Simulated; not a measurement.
# Pr3BeSb: the cost of one run

Program: an electronic-structure code. Level of theory: DFT PBE, scalar-relativistic, plane waves, PAW; 4f electrons in the core of a trivalent norm-conserving potential. These are calculated values, not measurements.

### Step 1. Starting point

The structure is cubic, space group Pm-3m (No. 221). The conventional cell has a = 4.723 Å, b = 4.723 Å, c = 4.723 Å, α = 90.00°, β = 90.00°, γ = 90.00°. Pr (site symmetry 4/mmm) is surrounded by 2 Sb at 2.36 Å. Be (site symmetry m-3m) is surrounded by 12 Pr at 3.34 Å. Around Sb (site symmetry m-3m) lie 6 Pr at 2.36 Å.

As a file:

```
CELL_PARAMETERS angstrom
4.72291 0.00000 0.00000
0.00000 4.72291 0.00000
0.00000 0.00000 4.72291
ATOMIC_POSITIONS crystal
Pr 0.00000 0.50000 0.50000
Pr 0.50000 0.00000 0.50000
Pr 0.50000 0.50000 0.00000
Be 0.00000 0.00000 0.00000
Sb 0.50000 0.50000 0.50000
```

The cell is invented: species swapped into a database cell of NdCoO3 (Pm-3m, No. 221), with Be on the Nd sites, Sb on the Co sites and Pr on the O sites. The dimensions are guesses.

### Step 2. A first look at the guess

Contents of input.yaml:

```yaml
crystal:
  lattice:
    - [4.72290728, 0.0, 0.0]
    - [0.0, 4.72290728, 0.0]
    - [0.0, 0.0, 4.72290728]
  atoms:
    - { symbol: Pr, position: [0.0, 0.5, 0.5] }
    - { symbol: Pr, position: [0.5, 0.0, 0.5] }
    - { symbol: Pr, position: [0.5, 0.5, 0.0] }
    - { symbol: Be, position: [0.0, 0.0, 0.0] }
    - { symbol: Sb, position: [0.5, 0.5, 0.5] }
basis:
  ecutwfc: 660
kpoints:
  mp_grid: { grid: [4, 4, 4] }
hamiltonian:
  xc: pbe
  pseudopotentials:
    kind: paw
    paw: { Pr: "pseudopotentials/pbe/nc/lanthanide_3plus/Pr.nc.paw" }
scf:
  occupations: { method: gaussian, width: 0.1 }
  lower_state_search: "off"
output:
  forces: true
  stress: true
  eigenvalues: true
```

Command:

```bash
$ dft run input.yaml --threads 1 --pin off --max-ram 2560MiB --backend cpu --events-out ev --progress --plain --runs-dir out
```

What time and memory should one allow on 1 thread of Intel Xeon at 2.50GHz (Skylake/Cascade Lake), shared host?

About 9.8 s, with a peak of 0.41 GiB.
